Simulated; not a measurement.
# Y2SiTe: what a guessed cell relaxes into, part 2 of 2

The task: take a trial cell of Y2SiTe to zero force and stress.

DFT PBE, scalar-relativistic, plane waves, PAW. Earlier steps stand in the parts before.

## 4. Full relaxation

The end of the coarse run is made exact in the group found at a tolerance of 0.06 Å and reduced to its primitive cell.

File input.yaml:

```yaml
crystal:
  lattice:
    - [5.5684043867, 0.0, 0.0]
    - [-2.7842021933, 4.8223796574, 0.0]
    - [0.0, 0.0, 5.1274016315]
  atoms:
    - { symbol: "Y", position: [0.3333333333, 0.6666666667, 0.5] }
    - { symbol: "Y", position: [0.6666666667, 0.3333333333, 0.5] }
    - { symbol: Si, position: [0.0, 0.0, 0.0] }
    - { symbol: Te, position: [0.0, 0.0, 0.5] }
basis:
  ecutwfc: 420
kpoints:
  mp_grid: { grid: [12, 12, 10] }
hamiltonian:
  xc: pbe
scf:
  occupations: { method: gaussian, width: 0.1 }
output:
  forces: true
  stress: true
  eigenvalues: true
relax:
  adjacent_minimum: "off"
  f_tol: 0.01
  max_steps: 80
  cell: { stress_tol: 0.05 }
```

Run with:

```bash
dft run input.yaml --threads 1 --pin off --max-ram 2048MiB --backend cpu --events-out ev --progress --plain --runs-dir out
```

The log of the run:

```text
Warning: RAYON_NUM_THREADS=1 ignored (pool sized by the plan → 1); use --threads N
Engine: dft, aarch64-unknown-linux-gnu
Pseudopotentials: kind: paw
Pseudopotential: Y, paw, valence charge 11, recommended cutoff 420 eV (normal), Y.paw
Pseudopotential: Si, paw, valence charge 4, recommended cutoff 420 eV (normal), Si.paw
Pseudopotential: Te, paw, valence charge 16, recommended cutoff 420 eV (normal), Te.paw
Functional definition: PBE
  parameter kappa = 0.804
  parameter beta = 0.06672455060314922
  exchange = pbe_x(kappa = kappa, mu = beta*pi^2/3)
  correlation = pbe_c(beta = beta)
Crystal: 4 atoms, lattice volume = 137.686 Å³
Basis set: ecut = 420 eV, 2717 PW (Γ), exchange–correlation on 80×80×72 points (8 copies of the dense FFT grid, shifted against one another)
Bands: 26, of which v1, the nominal top of the filled ones, is band 21 counted from 1 (20 counted from 0)
Symmetry: 24 space group operations
Space group: P6/mmm (ITA 191), of the structure as read, at distance tolerance 5.2e-5 Å
k-points: 114 of 1440
Non-local potential: Y, projectors of the file, l = 0: 3, l = 1: 2, l = 2: 2, l = 3: 1
Non-local potential: Si, projectors of the file, l = 0: 2, l = 1: 2, l = 2: 2
Non-local potential: Te, projectors of the file, l = 0: 2, l = 1: 2, l = 2: 2, l = 3: 2
PAW form: soft (Blöchl's): semilocal exchange-correlation on the pseudo side does not see the compensation charge
PAW one-centre angular grid: Y, 590 points (default); XC on 64 Gauss nodes
PAW one-centre angular grid: Si, 110 points (default); XC on 64 Gauss nodes
PAW one-centre angular grid: Te, 590 points (default); XC on 64 Gauss nodes
Initial density: superposition of atomic densities (neutral atoms: chi_scale 0, normalization atom), corrected by the library's trained network
Initial wavefunctions: pseudopotential atomic-orbital guess
Functional: x = pbe(κ = 0.804, μ = 0.2195149727645171), c = pbe(β = 0.06672455060314922)
SCF iter   1: F=—  HF=-15310.599707 eV  |F-HF|=—  |Δ(HF+E_count)|=         —  Δρ=4.54e-3  dr2=4.73e-2  ethr=1.77e-3  ⟨swp⟩=5.9  Hψ=13318  notcnv=0
preconditioner: auto → Kerker (q_TF=auto, 2.238 Å⁻¹)  [metal: Δε(μ)=0.001 eV  Ē_g=4.097 eV  σ=0.100 eV  W_gap=0.00  n_scr=20 (ndim 8)  ℏωp=11.8 eV  f_vac=0.000  D(μ)=4.71/eV (n_scr^D=28)]
SCF iter   2: F=—  HF=-15310.598286 eV  |F-HF|=—  |Δ(HF+E_count)|=   1.42e-3  Δρ=2.89e-3  dr2=1.84e-2  ethr=1.13e-4  ⟨swp⟩=1.1  Hψ=3901  notcnv=0
SCF iter   3: F=—  HF=-15310.598728 eV  |F-HF|=—  |Δ(HF+E_count)|=   4.42e-4  Δρ=5.22e-4  dr2=5.43e-4  ethr=4.39e-5  ⟨swp⟩=2.0  Hψ=3552  notcnv=0
SCF iter   4: F=—  HF=-15310.598927 eV  |F-HF|=—  |Δ(HF+E_count)|=   1.99e-4  Δρ=1.39e-4  dr2=2.55e-5  ethr=1.29e-6  ⟨swp⟩=2.3  Hψ=4671  notcnv=0
SCF iter   5: F=—  HF=-15310.598917 eV  |F-HF|=—  |Δ(HF+E_count)|=   1.07e-5  Δρ=4.24e-5  dr2=3.37e-6  ethr=6.08e-8  ⟨swp⟩=2.0  Hψ=5132  notcnv=0  defer=1
SCF iter   6: F=—  HF=-15310.598917 eV  |F-HF|=—  |Δ(HF+E_count)|=   6.00e-7  Δρ=1.26e-5  dr2=3.64e-7  ethr=8.03e-9  ⟨swp⟩=2.0  Hψ=5111  notcnv=0  defer=1
SCF iter   7: F=-15310.598917 eV  HF=-15310.598917 eV  |F-HF|=4.20e-9  |Δ(HF+E_count)|=   9.28e-8  Δρ=4.14e-6  dr2=5.28e-8  ethr=2.38e-10  ⟨swp⟩=7.1  Hψ=12534  notcnv=0
SCF 1 converged in 7 iterations: F = -15310.598917 eV  dr2 = 5.28e-8
relax step   1: F+E_penalty+E_count = -15310.59891726 eV  Δ(F+E_penalty+E_count) = +0.000e0 eV  max|allowed force component| = 9.252e-17 eV/Å  Δτ_max = 0.0000 Å  P = +0.395 GPa  Ω = 137.686 Å³  (7 SCF iters, dr2 threshold 1.00e-7 eV, accepted)
Crystal: 4 atoms, lattice volume = 138.925 Å³
Basis set: ecut = 420 eV, 2687 PW (Γ), exchange–correlation on 80×80×72 points (8 copies of the dense FFT grid, shifted against one another)
Initial density: handed on by an earlier stage of this run
Initial wavefunctions: those handed on with the density
iter 1 solved again at ethr=4.96e-5 eV; its pass at ethr=3.10e-3 eV (dr2=2.08e-2 eV) is discarded
SCF iter   1: F=—  HF=-15310.675035 eV  |F-HF|=—  |Δ(HF+E_count)|=         —  Δρ=2.58e-3  dr2=2.25e-2  ethr=4.96e-5  ⟨swp⟩=2.0  Hψ=18593  notcnv=0
preconditioner: auto → Kerker (q_TF=auto, 2.235 Å⁻¹)  [metal: Δε(μ)=0.004 eV  Ē_g=4.026 eV  σ=0.100 eV  W_gap=0.02  n_scr=20 (ndim 8)  ℏωp=11.8 eV  f_vac=0.000  D(μ)=5.31/eV (n_scr^D=40)]
SCF iter   2: F=—  HF=-15310.671728 eV  |F-HF|=—  |Δ(HF+E_count)|=   3.31e-3  Δρ=1.45e-3  dr2=4.13e-3  ethr=4.96e-5  ⟨swp⟩=1.9  Hψ=3158  notcnv=0
SCF iter   3: F=—  HF=-15310.670975 eV  |F-HF|=—  |Δ(HF+E_count)|=   7.53e-4  Δρ=3.96e-4  dr2=2.91e-4  ethr=9.84e-6  ⟨swp⟩=2.0  Hψ=3490  notcnv=0
SCF iter   4: F=—  HF=-15310.670926 eV  |F-HF|=—  |Δ(HF+E_count)|=   4.81e-5  Δρ=7.28e-5  dr2=1.87e-5  ethr=6.93e-7  ⟨swp⟩=2.0  Hψ=3811  notcnv=0
SCF iter   5: F=—  HF=-15310.670926 eV  |F-HF|=—  |Δ(HF+E_count)|=   2.45e-7  Δρ=2.60e-5  dr2=2.48e-6  ethr=4.46e-8  ⟨swp⟩=2.3  Hψ=4195  notcnv=0
SCF iter   6: F=—  HF=-15310.670926 eV  |F-HF|=—  |Δ(HF+E_count)|=   3.80e-7  Δρ=1.07e-5  dr2=4.22e-7  ethr=9.52e-10  ⟨swp⟩=7.2  Hψ=14063  notcnv=0
SCF iter   7: F=-15310.670926 eV  HF=-15310.670926 eV  |F-HF|=7.21e-9  |Δ(HF+E_count)|=   6.94e-9  Δρ=3.70e-6  dr2=3.50e-8  ethr=9.52e-10  ⟨swp⟩=4.6  Hψ=9437  notcnv=0
SCF 2 converged in 7 iterations: F = -15310.670926 eV  dr2 = 3.50e-8
relax step   2: F+E_penalty+E_count = -15310.67092579 eV  Δ(F+E_penalty+E_count) = -7.201e-2 eV  max|allowed force component| = 5.667e-17 eV/Å  Δτ_max = 0.0000 Å  P = +0.089 GPa  Ω = 138.925 Å³  energy of the carried Pulay correction = -1.116e-4 eV  (7 SCF iters, dr2 threshold 4.00e-7 eV, accepted)
Crystal: 4 atoms, lattice volume = 139.237 Å³
iter 1 solved again at ethr=1.24e-6 eV; its pass at ethr=3.10e-3 eV (dr2=5.19e-4 eV) is discarded
SCF iter   1: F=—  HF=-15310.674603 eV  |F-HF|=—  |Δ(HF+E_count)|=         —  Δρ=5.50e-4  dr2=5.34e-4  ethr=1.24e-6  ⟨swp⟩=2.3  Hψ=18996  notcnv=0
preconditioner: auto → Kerker (q_TF=auto, 2.234 Å⁻¹)  [metal: Δε(μ)=0.003 eV  Ē_g=4.037 eV  σ=0.100 eV  W_gap=0.02  n_scr=20 (ndim 8)  ℏωp=11.8 eV  f_vac=0.000  D(μ)=5.21/eV (n_scr^D=40)]
SCF iter   2: F=—  HF=-15310.674523 eV  |F-HF|=—  |Δ(HF+E_count)|=   7.99e-5  Δρ=3.23e-4  dr2=1.88e-4  ethr=1.24e-6  ⟨swp⟩=1.2  Hψ=2983  notcnv=0
SCF iter   3: F=—  HF=-15310.674479 eV  |F-HF|=—  |Δ(HF+E_count)|=   4.37e-5  Δρ=4.34e-5  dr2=4.16e-6  ethr=4.47e-7  ⟨swp⟩=2.0  Hψ=3814  notcnv=0
SCF iter   4: F=—  HF=-15310.674479 eV  |F-HF|=—  |Δ(HF+E_count)|=   4.74e-8  Δρ=1.65e-5  dr2=9.97e-7  ethr=9.52e-10  ⟨swp⟩=7.2  Hψ=14326  notcnv=0
SCF iter   5: F=-15310.674479 eV  HF=-15310.674479 eV  |F-HF|=6.33e-8  |Δ(HF+E_count)|=   8.76e-8  Δρ=5.78e-6  dr2=1.54e-7  ethr=9.52e-10  ⟨swp⟩=4.4  Hψ=9471  notcnv=0
SCF 3 converged in 5 iterations: F = -15310.674479 eV  dr2 = 1.54e-7
relax step   3: F+E_penalty+E_count = -15310.67447909 eV  Δ(F+E_penalty+E_count) = -3.553e-3 eV  max|allowed force component| = 2.197e-17 eV/Å  Δτ_max = 0.0000 Å  P = +0.103 GPa  Ω = 139.237 Å³  energy of the carried Pulay correction = -1.379e-4 eV  (5 SCF iters, dr2 threshold 4.00e-7 eV, accepted)
Crystal: 4 atoms, lattice volume = 140.491 Å³
Basis set: ecut = 420 eV, 2725 PW (Γ), exchange–correlation on 80×80×72 points (8 copies of the dense FFT grid, shifted against one another)
iter 1 solved again at ethr=1.04e-5 eV; its pass at ethr=3.10e-3 eV (dr2=4.36e-3 eV) is discarded
SCF iter   1: F=—  HF=-15310.677967 eV  |F-HF|=—  |Δ(HF+E_count)|=         —  Δρ=1.24e-3  dr2=4.35e-3  ethr=1.04e-5  ⟨swp⟩=2.2  Hψ=17959  notcnv=0
preconditioner: auto → Kerker (q_TF=auto, 2.231 Å⁻¹)  [metal: Δε(μ)=0.017 eV  Ē_g=4.014 eV  σ=0.100 eV  W_gap=0.10  n_scr=20 (ndim 8)  ℏωp=11.7 eV  f_vac=0.000  D(μ)=4.92/eV (n_scr^D=28)]
SCF iter   2: F=—  HF=-15310.677246 eV  |F-HF|=—  |Δ(HF+E_count)|=   7.21e-4  Δρ=6.23e-4  dr2=8.64e-4  ethr=1.03e-5  ⟨swp⟩=1.8  Hψ=3161  notcnv=0
SCF iter   3: F=—  HF=-15310.677067 eV  |F-HF|=—  |Δ(HF+E_count)|=   1.80e-4  Δρ=1.42e-4  dr2=3.66e-5  ethr=2.06e-6  ⟨swp⟩=2.0  Hψ=3761  notcnv=0
SCF iter   4: F=—  HF=-15310.677072 eV  |F-HF|=—  |Δ(HF+E_count)|=   5.62e-6  Δρ=3.29e-5  dr2=1.67e-6  ethr=8.72e-8  ⟨swp⟩=2.1  Hψ=3939  notcnv=0
SCF iter   5: F=-15310.677073 eV  HF=-15310.677073 eV  |F-HF|=4.17e-8  |Δ(HF+E_count)|=   5.40e-7  Δρ=8.97e-6  dr2=1.74e-7  ethr=9.52e-10  ⟨swp⟩=7.1  Hψ=14117  notcnv=0
SCF 4 converged in 5 iterations: F = -15310.677073 eV  dr2 = 1.74e-7
relax step   4: F+E_penalty+E_count = -15310.67707290 eV  Δ(F+E_penalty+E_count) = -2.594e-3 eV  max|allowed force component| = 3.354e-17 eV/Å  Δτ_max = 0.0000 Å  P = -0.025 GPa  Ω = 140.491 Å³  energy of the carried Pulay correction = -2.295e-4 eV  (5 SCF iters, dr2 threshold 4.00e-7 eV, accepted)
Basis set: ecut = 420 eV, 2725 PW (Γ), exchange–correlation on 80×80×80 points (8 copies of the dense FFT grid, shifted against one another)
Initial wavefunctions: pseudopotential atomic-orbital guess (no wavefunctions were taken with the density)
iter 1 solved again at ethr=1.71e-7 eV; its pass at ethr=3.10e-3 eV (dr2=7.17e-5 eV) is discarded
SCF iter   1: F=—  HF=-15310.677035 eV  |F-HF|=—  |Δ(HF+E_count)|=         —  Δρ=1.34e-4  dr2=8.80e-7  ethr=1.71e-7  ⟨swp⟩=4.0  Hψ=22102  notcnv=0
preconditioner: auto → Kerker (q_TF=auto, 2.231 Å⁻¹)  [metal: Δε(μ)=0.014 eV  Ē_g=4.000 eV  σ=0.100 eV  W_gap=0.08  n_scr=20 (ndim 8)  ℏωp=11.7 eV  f_vac=0.000  D(μ)=5.02/eV (n_scr^D=28)]
SCF iter   2: F=—  HF=-15310.677281 eV  |F-HF|=—  |Δ(HF+E_count)|=   2.46e-4  Δρ=6.80e-5  dr2=2.56e-7  ethr=2.10e-9  ⟨swp⟩=2.1  Hψ=4061  notcnv=0
SCF iter   3: F=—  HF=-15310.677363 eV  |F-HF|=—  |Δ(HF+E_count)|=   8.21e-5  Δρ=2.25e-6  dr2=1.11e-8  ethr=6.11e-10  ⟨swp⟩=2.0  Hψ=3727  notcnv=0
SCF iter   4: F=—  HF=-15310.677363 eV  |F-HF|=—  |Δ(HF+E_count)|=   1.31e-8  Δρ=1.07e-6  dr2=2.26e-9  ethr=2.64e-11  ⟨swp⟩=2.1  Hψ=3839  notcnv=0
SCF iter   5: F=—  HF=-15310.677363 eV  |F-HF|=—  |Δ(HF+E_count)|=   9.35e-9  Δρ=2.51e-7  dr2=2.63e-10  ethr=5.38e-12  ⟨swp⟩=2.2  Hψ=3780  notcnv=0
SCF iter   6: F=—  HF=-15310.677363 eV  |F-HF|=—  |Δ(HF+E_count)|=  1.64e-11  Δρ=9.16e-8  dr2=4.11e-11  ethr=1.00e-12  ⟨swp⟩=5.7  Hψ=11537  notcnv=0
SCF iter   7: F=-15310.677363 eV  HF=-15310.677363 eV  |F-HF|=3.64e-12  |Δ(HF+E_count)|=    0.00e0  Δρ=4.61e-8  dr2=1.03e-11  ethr=1.00e-12  ⟨swp⟩=4.0  Hψ=8900  notcnv=0
SCF 5 converged in 7 iterations: F = -15310.677363 eV  dr2 = 1.03e-11
relax step   5: F+E_penalty+E_count = -15310.67736321 eV  Δ(F+E_penalty+E_count) = -2.903e-4 eV  max|allowed force component| = 4.510e-17 eV/Å  Δτ_max = 0.0000 Å  P = -0.025 GPa  Ω = 140.491 Å³  stress off target by 2.93e-2 GPa  SCF on the basis re-selected at this cell (its energy is not comparable with the rows above)  (7 SCF iters)
basis re-selected at this cell: Δ(F+E_penalty+E_count) = -2.903e-4 eV, ΔP = +0.000 GPa vs the last step (what re-selecting the basis moved, of the pressure what is left beyond the Pulay correction that the steps carried, after the strain that the cell walked since its last selection, with what the two solves' SCF thresholds leave and, on support functions, any second-order correction that the steps lacked; it is no measure of the basis error at this ecutwfc). The dense FFT grid was sized anew with the basis: this SCF ran on 40×40×40 points, the steps before it on 40×40×36, so part of this shift can come from that change (see relax.cell in the input reference). This SCF's stress stands 2.93e-2 GPa from its target on what of the cell is left free (relax.cell.stress_tol is 5.00e-2 GPa) and its largest allowed force component is 4.51e-17 eV/Å (relax.f_tol is 1.00e-2 eV/Å): within both
SCF converged after 7 iterations
Free energy (F): -15310.677363 eV
Harris-Foulkes:  -15310.677363 eV  (|F-HF|=3.64e-12)
Internal energy: -15310.652276 eV  (E = F + TS)
E sigma→0 (E₀):  -15310.664820 eV
Entropy (-TS):   -0.025087 eV (-6.272 meV/atom)
Fermi energy:    7.319833 eV
--- Per-component energies (eV) ---
  E_band       = -594.849296
  E_kinetic    = 829.129950
  E_local      = -3642.369317  (includes V_loc(G=0)·N_el)
  E_nonlocal   = -182.588503
  E_hartree    = 1718.276524
  E_xc         = -523.963394
  E_vxc        = -546.186014  (∫ρ·V_xc dr)
  E_paw        = -10825.925816  (= ΣΔE_a)
  E_vpaw       = -489.388158  (= ΣTr[D̂ρ^β])
  E_aug_tail   = -0.000163  (compensation charges beyond the density's cutoff)
  E_ewald      = -2683.211556
  E_smearing   = -0.025087  (= −TS)
  E_closure    = 0.000000  (closes the sum)
  Σ components = -15310.677363   (vs F -15310.677363, Δ=0.00e0)
--- Forces (eV/Å), atoms counted from 1 ---
  atom   1  Y      0.00000000    -0.00000000     0.00000000
  atom   2  Y     -0.00000000     0.00000000    -0.00000000
  atom   3  Si     0.00000000    -0.00000000     0.00000000
  atom   4  Te    -0.00000000    -0.00000000     0.00000000
  max |Σ_I F_I| component: 4.63e-18 eV/Å
--- Stress (GPa, compression-positive) ---
       -0.029294      -0.000000      -0.000000
       -0.000000      -0.029294      -0.000000
       -0.000000      -0.000000      -0.015313
  P = ⅓ Tr σ = -0.0246 GPa (-0.246 kbar)
--- Band table (eV; the first three rows and the last of 114) ---
  k-point 0: bands = ["-36.1550", "-36.0094", "-30.5725", "-30.5381", "-30.5381", "-30.5130", "-30.5130", "-16.3988", "-16.3988", "-16.2449", "-16.0866", "-15.8155", "-15.8155", "-5.4926", "1.4100", "2.0578", "2.7454", "2.7454", "6.1123", "7.8324", "7.8324", "8.0923", "8.0923", "8.1133", "8.2722", "8.2722"]
  k-point 1: bands = ["-36.1550", "-36.0094", "-30.5724", "-30.5381", "-30.5381", "-30.5130", "-30.5130", "-16.3988", "-16.3988", "-16.2451", "-16.0867", "-15.8155", "-15.8155", "-5.4752", "0.8416", "2.7471", "2.7604", "2.7604", "6.1598", "7.7778", "7.7778", "7.9876", "7.9876", "8.1208", "8.1208", "8.1278"]
  k-point 2: bands = ["-36.1550", "-36.0094", "-30.5724", "-30.5381", "-30.5381", "-30.5130", "-30.5130", "-16.3988", "-16.3988", "-16.2458", "-16.0871", "-15.8155", "-15.8155", "-5.4282", "0.1737", "2.8010", "2.8010", "3.7796", "6.2920", "7.5342", "7.5342", "7.6677", "7.6677", "8.1658", "8.1658", "8.1750"]
  k-point 113: bands = ["-36.0826", "-36.0826", "-30.5729", "-30.5381", "-30.5381", "-30.5124", "-30.5124", "-16.5073", "-16.1677", "-16.1677", "-16.1140", "-16.1140", "-15.7151", "-5.0589", "-0.7335", "2.9211", "2.9211", "5.6351", "5.6351", "6.8353", "6.9064", "6.9064", "6.9400", "8.1963", "8.6144", "9.2153"]
--- Relaxed structure (4 steps of the walk, 4 accepted, 1 SCFs on fresh bases) ---
  F+E_penalty+E_count = -15310.67736321 eV   max|allowed force component| = 4.510e-17 eV/Å   (the final SCF, on the basis selected at the relaxed cell)
  cell:  # Å, volume = 140.4908 Å³
    - [5.469071160308625, -2.8352625843557394e-11, 0.0]
    - [-2.734535580129758, 4.736354559946282, 0.0]
    - [0.0, 0.0, 5.423629670986271]
  atoms:
    - { symbol: Y, position: [0.33333333333333326, 0.6666666666666667, 0.5000000000000001] }
    - { symbol: Y, position: [0.6666666666666667, 0.33333333333333337, 0.5000000000000001] }
    - { symbol: Si, position: [-7.559500296704657e-35, 3.1201043383490696e-35, 0.0] }
    - { symbol: Te, position: [6.907871504394049e-36, 6.614621197400099e-35, 0.5000000000000001] }
```

It took 2.2 min on 1 thread of Arm Neoverse V1, shared host; peak memory 0.62 GiB.

Relaxation path:

```csv
step,E - E(step 1) (eV/cell),largest force component (eV/Å),pressure (GPa),volume (Å³)
1,0.0000,0.0000,0.40,137.69
2,-0.0720,0.0000,0.09,138.93
3,-0.0756,0.0000,0.10,139.24
4,-0.0782,0.0000,-0.02,140.49
5,-0.0784,0.0000,-0.02,140.49
```

Step 1 is the start. Step 5 repeats the geometry before it on a plane-wave basis chosen anew for that cell, so its energy need not be comparable with the rows above.

|  | before | after | change |
| --- | --- | --- | --- |
| a (Å) | 5.568 | 5.469 | -1.8 % |
| b (Å) | 5.568 | 5.469 | -1.8 % |
| c (Å) | 5.127 | 5.424 | +5.8 % |
| volume (Å³/atom) | 34.42 | 35.12 | +2.0 % |
| shortest distance (Å) | 2.564 | 2.712 | +5.8 % |
| space group (0.01 Å) | P6/mmm | P6/mmm | same |

Forces and stress were held to the start's 24 operations: a distortion of lower symmetry was not tested.

## 5. Results

What follows sums up all 2 parts. Changes of volume or cell count from the first structure of part 1.

| quantity | value |
| --- | --- |
| symmetry at the end (tolerance 0.05 Å) | space group P6/mmm (No. 191) |
| conventional cell | a = 5.469 Å, b = 5.469 Å, c = 5.424 Å, α = 90.00°, β = 90.00°, γ = 120.00° |
| volume | 35.12 Å³/atom |
| energy over the elements | +0.61 eV/atom |
| gap on the mesh | none (metal) |

The space group P6/mmm (No. 191) is kept, and the volume per atom grows by 29.0 % from the first guess. With a positive formation energy it can't be a ground state. No finished test with a distortion of lower symmetry is shown, so the end may be a saddle point. The runs treat Te without spin-orbit coupling.
